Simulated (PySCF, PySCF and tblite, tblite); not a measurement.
# C₄H₁₂AsB: a scan of pyramidal angle, part 3 of 4

PySCF and tblite. Atoms count from 0.

### 14 Couplings, coordinate held at 55.8: B3LYP/pcseg-1+pcJ-1

Job settings and geometry (Å):

```
{"job": {"kind": "j", "xc": "B3LYP", "basis": {"default": "pcseg-1", "H": "pcJ-1", "B": "pcJ-1"}, "nuclei": ["H", "B"], "every": 2, "pop": false}, "charge": 0, "multiplicity": 1}
C      1.451747    -1.174226     0.832452
B      0.795725    -0.323757    -0.321314
C      1.685026     0.797650    -0.976321
As    -1.111693    -0.729470    -0.974814
C     -1.687792    -0.887511     0.939606
C     -1.528983     1.228550    -0.856593
H      1.126426    -2.215184     0.835202
H      1.163617    -0.761701     1.800768
H      2.540924    -1.160349     0.810663
H      2.332805     1.305169    -0.261800
H      1.137835     1.555288    -1.534641
H      2.352473     0.307212    -1.689300
H     -1.248951    -0.095672     1.537896
H     -1.411628    -1.849548     1.366618
H     -2.773678    -0.800802     0.997631
H     -1.294491     1.748453    -1.784332
H     -0.977548     1.692660    -0.044834
H     -2.595744     1.354049    -0.670799
```

Output:

```text
coarse grid: 62896 points
cycle   1  E = -2420.0816662363  dE = -6.368e-01  |g| = 5.696e-01  |ddm| = 3.572e+00
cycle   2  E = -2420.0310953025  dE =  5.057e-02  |g| = 7.081e-01  |ddm| = 1.175e+00
cycle   3  E = -2420.1673792238  dE = -1.363e-01  |g| = 6.821e-02  |ddm| = 6.772e-01
cycle   4  E = -2420.1687928551  dE = -1.414e-03  |g| = 2.524e-02  |ddm| = 1.321e-01
cycle   5  E = -2420.1689688804  dE = -1.760e-04  |g| = 5.008e-03  |ddm| = 2.975e-02
cycle   6  E = -2420.1689759684  dE = -7.088e-06  |g| = 1.637e-03  |ddm| = 7.965e-03
final grid: 133584 points
cycle   7  E = -2420.1688569762  dE =  5.665e-07  |g| = 2.236e-03  |ddm| = 5.206e-03
cycle   8  E = -2420.1688553172  dE =  1.659e-06  |g| = 3.238e-03  |ddm| = 5.972e-03
cycle   9  E = -2420.1688584538  dE = -3.137e-06  |g| = 1.643e-04  |ddm| = 3.468e-03
cycle  10  E = -2420.1688584622  dE = -8.393e-09  |g| = 2.366e-05  |ddm| = 3.073e-04
cycle  11  E = -2420.1688584623  dE = -1.619e-10  |g| = 6.153e-06  |ddm| = 3.281e-05
converged SCF energy = -2420.1688584623

Indirect spin-spin couplings (Hz)
  i      j    bonds     total        FC       PSO       DSO        SD
  1 B    6 H    2     -4.880    -4.663    -0.348     0.046     0.085
  1 B    7 H    2     -3.964    -4.383     0.043     0.107     0.271
  1 B    8 H    2     -3.550    -3.227    -0.321    -0.042     0.040
  1 B    9 H    2     -3.434    -3.178    -0.285    -0.032     0.061
  1 B   10 H    2     -6.329    -6.041    -0.387     0.014     0.085
  1 B   11 H    2     -2.100    -2.526     0.039     0.117     0.270
  1 B   12 H    3      3.480     3.085    -0.177     0.555     0.016
  1 B   13 H    3      0.546     0.713    -0.218     0.090    -0.040
  1 B   14 H    3      5.518     5.896     0.202    -0.536    -0.045
  1 B   15 H    3     -0.144     0.052    -0.146    -0.009    -0.041
  1 B   16 H    3      4.332     3.873    -0.207     0.641     0.026
  1 B   17 H    3      5.272     5.625     0.195    -0.501    -0.047
  6 H    7 H    2    -19.286   -19.259     2.046    -2.073         -
  6 H    8 H    2    -10.286   -10.037     2.146    -2.396         -
  6 H    9 H    4      1.099     1.352     1.018    -1.271         -
  6 H   10 H    4     -0.300     0.072     1.090    -1.462         -
  6 H   11 H    4      1.388     1.462     0.619    -0.693         -
  6 H   12 H    5      0.294     0.009     0.048     0.237         -
  6 H   13 H    5      1.039     0.048    -1.211     2.202         -
  6 H   15 H    5     -0.790    -0.046     0.636    -1.380         -
  6 H   16 H    5     -0.238     0.052     0.453    -0.742         -
  6 H   17 H    5     -0.174     0.609     0.578    -1.361         -
  7 H    8 H    2    -18.688   -18.509     2.062    -2.241         -
  7 H    9 H    4      0.545     0.349    -0.060     0.257         -
  7 H   10 H    4      1.206     1.399     0.818    -1.011         -
  7 H   11 H    4      4.942     5.172     0.997    -1.227         -
  7 H   12 H    5      1.156     0.102    -1.434     2.488         -
  7 H   13 H    5      0.785     0.115    -0.682     1.353         -
  7 H   14 H    5      1.269     1.409     0.541    -0.680         -
  7 H   15 H    5     -0.487    -0.090     0.512    -0.909         -
  7 H   16 H    5      0.272    -0.101    -0.424     0.797         -
  8 H    9 H    4      0.728     0.337    -0.611     1.003         -
  8 H   10 H    4      0.933     1.182     1.011    -1.261         -
  8 H   11 H    4      0.749     0.448    -0.308     0.609         -
  8 H   13 H    5      0.177     0.251     0.637    -0.710         -
  8 H   15 H    5     -0.372    -0.016     0.598    -0.954         -
  8 H   17 H    5     -0.540     0.014     0.724    -1.278         -
  9 H   10 H    2    -10.950   -10.711     2.123    -2.362         -
  9 H   11 H    2    -19.697   -19.521     2.105    -2.281         -
  9 H   12 H    5      0.151    -0.012    -0.035     0.198         -
  9 H   13 H    5     -0.387    -0.129     0.503    -0.761         -
  9 H   14 H    5      0.891     1.351     0.604    -1.064         -
  9 H   16 H    5      0.659     0.258    -0.299     0.700         -
 10 H   11 H    2    -17.582   -17.483     2.071    -2.171         -
 10 H   13 H    5     -0.638     0.009     0.615    -1.262         -
 10 H   14 H    5     -0.673    -0.000     0.507    -1.179         -
 10 H   15 H    5      1.002    -0.129    -1.509     2.640         -
 10 H   16 H    5      0.957     0.025    -1.046     1.978         -
 11 H   12 H    5     -0.353    -0.067     0.604    -0.890         -
 11 H   13 H    5     -0.468    -0.036     0.564    -0.996         -
 11 H   14 H    5     -1.026    -0.291     0.712    -1.447         -
 11 H   16 H    5      0.202     0.299     0.667    -0.763         -
 11 H   17 H    5      0.776     1.331     0.834    -1.389         -
 12 H   13 H    2    -11.953   -12.346     2.108    -1.715         -
 12 H   14 H    2    -11.677   -12.118     2.120    -1.678         -
 12 H   15 H    4     -0.315     0.146     0.761    -1.221         -
 12 H   16 H    4      1.072    -0.260    -1.433     2.764         -
 12 H   17 H    4      0.296    -0.162    -0.102     0.560         -
 13 H   14 H    2    -13.892   -14.329     2.195    -1.758         -
 13 H   15 H    4      2.974     4.216     1.031    -2.273         -
 13 H   16 H    4     -0.561    -0.104     0.695    -1.152         -
 13 H   17 H    4     -0.503     0.132     0.826    -1.461         -
 14 H   15 H    4     -0.913    -0.240     0.796    -1.468         -
 14 H   17 H    4      0.659    -0.232    -0.751     1.642         -
 15 H   16 H    2    -11.906   -12.300     2.127    -1.733         -
 15 H   17 H    2    -13.934   -14.375     2.202    -1.761         -
 16 H   17 H    2    -11.660   -12.088     2.126    -1.698         -
```

Run time: 64 s. Hardware: 1 thread of Arm Neoverse V2, shared host; peak memory 1.1 GiB.

This run: HOMO -6.48 eV, LUMO -1.03 eV; dipole 1.09 D.

### 15 Couplings, coordinate held at 0: B3LYP/pcseg-1+pcJ-1

Job settings and geometry (Å):

```
{"job": {"kind": "j", "xc": "B3LYP", "basis": {"default": "pcseg-1", "H": "pcJ-1", "B": "pcJ-1"}, "nuclei": ["H", "B"], "every": 2, "pop": false}, "charge": 0, "multiplicity": 1}
C      1.766447    -1.391330     0.712179
B      1.086096    -0.224394    -0.136056
C      1.953678     0.628427    -1.167928
As    -0.734179     0.148271     0.086221
C     -1.996251    -0.728911     1.313418
C     -1.796074     1.505178    -0.860683
H      2.123044    -2.194981     0.068472
H      1.083506    -1.838134     1.437080
H      2.635127    -1.034462     1.263561
H      2.751240     1.170656    -0.660849
H      1.360878     1.366075    -1.712157
H      2.439317    -0.006142    -1.908035
H     -2.397812    -0.012275     2.031265
H     -1.483452    -1.517893     1.859745
H     -2.828733    -1.169833     0.763649
H     -1.158490     2.037923    -1.563275
H     -2.221498     2.224670    -0.160071
H     -2.611801     1.038863    -1.415038
```

Output:

```text
coarse grid: 62896 points
cycle   1  E = -2420.0763668411  dE = -5.246e-01  |g| = 5.434e-01  |ddm| = 3.522e+00
cycle   2  E = -2420.0259990260  dE =  5.037e-02  |g| = 6.776e-01  |ddm| = 1.196e+00
cycle   3  E = -2420.1580819085  dE = -1.321e-01  |g| = 8.277e-02  |ddm| = 7.411e-01
cycle   4  E = -2420.1599374167  dE = -1.856e-03  |g| = 3.612e-02  |ddm| = 1.422e-01
cycle   5  E = -2420.1603341642  dE = -3.967e-04  |g| = 7.334e-03  |ddm| = 4.225e-02
cycle   6  E = -2420.1603511628  dE = -1.700e-05  |g| = 1.520e-03  |ddm| = 1.213e-02
cycle   7  E = -2420.1603517808  dE = -6.180e-07  |g| = 2.670e-04  |ddm| = 2.290e-03
final grid: 133584 points
cycle   8  E = -2420.1603679654  dE = -4.524e-08  |g| = 3.428e-04  |ddm| = 2.327e-03
cycle   9  E = -2420.1603679171  dE =  4.834e-08  |g| = 5.130e-04  |ddm| = 1.189e-03
cycle  10  E = -2420.1603680037  dE = -8.663e-08  |g| = 6.631e-05  |ddm| = 7.204e-04
cycle  11  E = -2420.1603680050  dE = -1.254e-09  |g| = 1.055e-05  |ddm| = 7.523e-05
cycle  12  E = -2420.1603680050  dE = -4.457e-11  |g| = 2.764e-06  |ddm| = 1.305e-05
converged SCF energy = -2420.1603680050

Indirect spin-spin couplings (Hz)
  i      j    bonds     total        FC       PSO       DSO        SD
  1 B    6 H    2     -4.369    -4.685     0.051     0.109     0.156
  1 B    7 H    2     -7.087    -7.146    -0.161     0.129     0.091
  1 B    8 H    2     -3.997    -4.247     0.012     0.097     0.141
  1 B    9 H    2     -4.299    -4.602     0.040     0.110     0.153
  1 B   10 H    2     -7.050    -7.108    -0.159     0.126     0.091
  1 B   11 H    2     -4.030    -4.291     0.020     0.097     0.144
  1 B   12 H    3      1.485     2.149     0.094    -0.738    -0.020
  1 B   13 H    3     -0.739    -0.258    -0.278    -0.144    -0.058
  1 B   14 H    3      1.545     2.226     0.098    -0.756    -0.023
  1 B   15 H    3     -0.721    -0.246    -0.280    -0.137    -0.058
  1 B   16 H    3      1.525     2.198     0.096    -0.746    -0.023
  1 B   17 H    3      1.500     2.170     0.095    -0.744    -0.022
  6 H    7 H    2    -15.160   -15.060     2.139    -2.240         -
  6 H    8 H    2    -18.732   -18.540     2.178    -2.370         -
  6 H   10 H    4     -0.586    -0.362     0.929    -1.153         -
  6 H   11 H    4     -0.342    -0.706    -0.433     0.796         -
  6 H   12 H    5      0.686     1.244     0.628    -1.186         -
  6 H   14 H    5      0.750     1.114     0.375    -0.739         -
  6 H   15 H    5     -0.535    -0.021     0.409    -0.923         -
  6 H   17 H    5      1.644     2.278     0.392    -1.026         -
  7 H    8 H    2    -14.424   -14.298     2.138    -2.263         -
  7 H    9 H    4     -0.552    -0.337     0.915    -1.129         -
  7 H   10 H    4      1.771     2.198     1.054    -1.481         -
  7 H   11 H    4     -0.432    -0.193     0.974    -1.213         -
  7 H   13 H    5      1.068    -0.113    -1.580     2.761         -
  7 H   15 H    5     -1.066    -0.062     0.455    -1.459         -
  7 H   16 H    5     -0.935     0.055     0.362    -1.352         -
  7 H   17 H    5     -0.813     0.188     0.372    -1.374         -
  8 H    9 H    4     -0.290    -0.673    -0.479     0.862         -
  8 H   10 H    4     -0.399    -0.166     0.963    -1.196         -
  8 H   12 H    5      0.629     1.012     0.414    -0.796         -
  8 H   14 H    5      0.420     0.987     0.648    -1.215         -
  8 H   15 H    5     -0.556    -0.058     0.423    -0.922         -
  8 H   16 H    5      1.499     2.141     0.428    -1.069         -
  8 H   17 H    5     -0.298     0.485     0.580    -1.363         -
  9 H   10 H    2    -15.084   -14.982     2.131    -2.233         -
  9 H   11 H    2    -18.736   -18.543     2.178    -2.371         -
  9 H   12 H    5      1.649     2.277     0.393    -1.021         -
  9 H   13 H    5     -0.533    -0.022     0.412    -0.924         -
  9 H   16 H    5      0.741     1.103     0.378    -0.739         -
  9 H   17 H    5      0.618     1.182     0.637    -1.200         -
 10 H   11 H    2    -14.573   -14.448     2.140    -2.264         -
 10 H   12 H    5     -0.845     0.145     0.367    -1.358         -
 10 H   13 H    5     -1.063    -0.061     0.455    -1.457         -
 10 H   14 H    5     -0.908     0.086     0.366    -1.359         -
 10 H   15 H    5      1.073    -0.117    -1.594     2.783         -
 11 H   12 H    5     -0.203     0.581     0.578    -1.362         -
 11 H   13 H    5     -0.557    -0.055     0.421    -0.923         -
 11 H   14 H    5      1.513     2.159     0.426    -1.072         -
 11 H   16 H    5      0.492     1.049     0.642    -1.200         -
 11 H   17 H    5      0.642     1.024     0.411    -0.792         -
 12 H   13 H    2    -13.976   -14.339     2.280    -1.917         -
 12 H   14 H    2    -12.178   -12.566     2.310    -1.921         -
 12 H   15 H    4     -1.262    -0.352     0.718    -1.629         -
 12 H   17 H    4     -0.404    -0.277     0.258    -0.386         -
 13 H   14 H    2    -14.024   -14.385     2.280    -1.919         -
 13 H   15 H    4      0.448     1.984     0.874    -2.410         -
 13 H   16 H    4     -1.259    -0.353     0.725    -1.632         -
 13 H   17 H    4     -1.231    -0.337     0.712    -1.606         -
 14 H   15 H    4     -1.217    -0.324     0.719    -1.612         -
 14 H   16 H    4     -0.310    -0.231     0.220    -0.299         -
 15 H   16 H    2    -13.952   -14.313     2.282    -1.920         -
 15 H   17 H    2    -14.001   -14.367     2.278    -1.911         -
 16 H   17 H    2    -12.154   -12.543     2.311    -1.923         -
```

Run time: 65 s. Hardware: 1 thread of Arm Neoverse V2, shared host; peak memory 1.2 GiB.

This run: HOMO -5.37 eV, LUMO 0.16 eV; dipole 1.80 D.

### 16 Couplings, coordinate held at -55.6: B3LYP/pcseg-1+pcJ-1

Job settings and geometry (Å):

```
{"job": {"kind": "j", "xc": "B3LYP", "basis": {"default": "pcseg-1", "H": "pcJ-1", "B": "pcJ-1"}, "nuclei": ["H", "B"], "every": 2, "pop": false}, "charge": 0, "multiplicity": 1}
C      1.427869    -1.369915     0.679539
B      0.925844     0.020823     0.134510
C      1.607138     0.612854    -1.157176
As    -0.554512     1.049556     1.126602
C     -1.613959    -0.653910     1.175956
C     -1.427163     1.473421    -0.627996
H      0.821222    -2.167055     0.245620
H      1.336712    -1.470505     1.761993
H      2.458194    -1.592678     0.404411
H      2.009699     1.606197    -0.946750
H      0.891054     0.754389    -1.966682
H      2.419452     0.004410    -1.552462
H     -2.660688    -0.428560     1.384171
H     -1.260054    -1.322205     1.958786
H     -1.557310    -1.168709     0.222203
H     -0.936658     2.309111    -1.124544
H     -2.467710     1.755477    -0.462610
H     -1.406926     0.610111    -1.285371
```

Output:

```text
coarse grid: 62896 points
cycle   1  E = -2420.0814605798  dE = -6.402e-01  |g| = 5.697e-01  |ddm| = 3.561e+00
cycle   2  E = -2420.0313238414  dE =  5.014e-02  |g| = 7.070e-01  |ddm| = 1.175e+00
cycle   3  E = -2420.1671683284  dE = -1.358e-01  |g| = 6.766e-02  |ddm| = 6.768e-01
cycle   4  E = -2420.1685560974  dE = -1.388e-03  |g| = 2.520e-02  |ddm| = 1.322e-01
cycle   5  E = -2420.1687327599  dE = -1.767e-04  |g| = 4.853e-03  |ddm| = 2.968e-02
cycle   6  E = -2420.1687393905  dE = -6.631e-06  |g| = 1.615e-03  |ddm| = 7.773e-03
final grid: 133584 points
cycle   7  E = -2420.1688069750  dE =  4.733e-07  |g| = 2.203e-03  |ddm| = 5.313e-03
cycle   8  E = -2420.1688053453  dE =  1.630e-06  |g| = 3.209e-03  |ddm| = 5.910e-03
cycle   9  E = -2420.1688084188  dE = -3.074e-06  |g| = 1.577e-04  |ddm| = 3.413e-03
cycle  10  E = -2420.1688084264  dE = -7.597e-09  |g| = 2.407e-05  |ddm| = 2.967e-04
cycle  11  E = -2420.1688084266  dE = -1.514e-10  |g| = 7.721e-06  |ddm| = 3.499e-05
converged SCF energy = -2420.1688084266

Indirect spin-spin couplings (Hz)
  i      j    bonds     total        FC       PSO       DSO        SD
  1 B    6 H    2     -3.861    -4.293     0.045     0.109     0.278
  1 B    7 H    2     -5.007    -4.755    -0.373     0.039     0.082
  1 B    8 H    2     -3.423    -3.134    -0.299    -0.040     0.050
  1 B    9 H    2     -3.440    -3.530    -0.163     0.094     0.160
  1 B   10 H    2     -4.759    -4.952    -0.081     0.075     0.200
  1 B   11 H    2     -4.128    -3.694    -0.394    -0.063     0.023
  1 B   12 H    3      5.471     5.838     0.208    -0.530    -0.045
  1 B   13 H    3      0.595     0.747    -0.214     0.105    -0.042
  1 B   14 H    3      3.413     2.983    -0.168     0.573     0.026
  1 B   15 H    3      0.481     0.671    -0.218     0.066    -0.038
  1 B   16 H    3      5.804     6.193     0.193    -0.540    -0.042
  1 B   17 H    3      3.528     3.169    -0.186     0.540     0.005
  6 H    7 H    2    -19.180   -19.144     2.043    -2.080         -
  6 H    8 H    2    -19.093   -18.911     2.065    -2.247         -
  6 H    9 H    4      1.320     1.627     1.100    -1.407         -
  6 H   10 H    4      4.912     4.878     0.346    -0.312         -
  6 H   12 H    5      1.457     1.604     0.547    -0.694         -
  6 H   13 H    5      0.794     0.112    -0.705     1.387         -
  6 H   14 H    5      1.168     0.171    -1.329     2.327         -
  6 H   15 H    5     -0.487    -0.118     0.495    -0.865         -
  6 H   16 H    5     -0.192     0.243     0.450    -0.885         -
  6 H   17 H    5      0.220    -0.088    -0.345     0.653         -
  7 H    8 H    2    -10.087    -9.839     2.151    -2.398         -
  7 H    9 H    4      3.536     3.737     0.806    -1.007         -
  7 H   10 H    4     -1.987    -1.637     1.090    -1.440         -
  7 H   13 H    5      1.038     0.034    -1.225     2.229         -
  7 H   14 H    5      0.302     0.041     0.072     0.189         -
  7 H   15 H    5     -0.775    -0.048     0.614    -1.342         -
  7 H   16 H    5     -0.283     0.559     0.584    -1.427         -
  7 H   17 H    5     -0.351    -0.014     0.441    -0.778         -
  8 H    9 H    4     -0.164    -0.138     0.492    -0.518         -
  8 H   10 H    4      1.866     2.029     0.797    -0.959         -
  8 H   11 H    4      0.235    -0.318    -1.008     1.560         -
  8 H   13 H    5      0.193     0.267     0.634    -0.708         -
  8 H   15 H    5     -0.303     0.026     0.572    -0.900         -
  8 H   16 H    5     -0.502     0.087     0.728    -1.318         -
  9 H   10 H    2    -20.821   -20.833     2.024    -2.011         -
  9 H   11 H    2    -13.266   -13.018     2.151    -2.399         -
  9 H   12 H    5     -0.251     0.573     0.646    -1.471         -
  9 H   13 H    5     -0.714    -0.089     0.617    -1.242         -
  9 H   14 H    5     -0.406    -0.076     0.541    -0.871         -
  9 H   15 H    5      0.605    -0.027    -0.635     1.268         -
 10 H   11 H    2    -14.759   -14.541     2.087    -2.305         -
 10 H   12 H    5     -0.567    -0.106     0.432    -0.893         -
 10 H   13 H    5     -0.494    -0.056     0.526    -0.964         -
 10 H   14 H    5      0.238    -0.061    -0.334     0.632         -
 10 H   15 H    5      0.950    -0.010    -1.185     2.145         -
 10 H   16 H    5      0.814     0.911     0.513    -0.611         -
 10 H   17 H    5      0.987    -0.169    -1.573     2.728         -
 11 H   13 H    5     -0.288    -0.016     0.551    -0.822         -
 11 H   16 H    5     -0.387     0.071     0.871    -1.328         -
 12 H   13 H    2    -13.938   -14.371     2.191    -1.758         -
 12 H   14 H    2    -11.667   -12.099     2.124    -1.692         -
 12 H   15 H    4     -0.977    -0.256     0.828    -1.549         -
 12 H   16 H    4      0.486    -0.249    -0.594     1.330         -
 13 H   14 H    2    -12.065   -12.465     2.101    -1.701         -
 13 H   15 H    4      2.767     4.005     1.016    -2.254         -
 13 H   16 H    4     -0.969    -0.249     0.826    -1.546         -
 13 H   17 H    4     -0.294     0.125     0.697    -1.115         -
 14 H   15 H    4     -0.334     0.089     0.694    -1.117         -
 14 H   17 H    4      1.111    -0.317    -1.564     2.991         -
 15 H   16 H    2    -14.018   -14.456     2.197    -1.760         -
 15 H   17 H    2    -11.872   -12.269     2.118    -1.722         -
 16 H   17 H    2    -11.634   -12.067     2.124    -1.691         -
```

Wall time 64 s (1 thread of Arm Neoverse V2, shared host); peak memory 1.1 GiB.

This run: HOMO -6.49 eV, LUMO -1.04 eV; dipole 1.07 D.

(Part 3 of 4 ends here.)
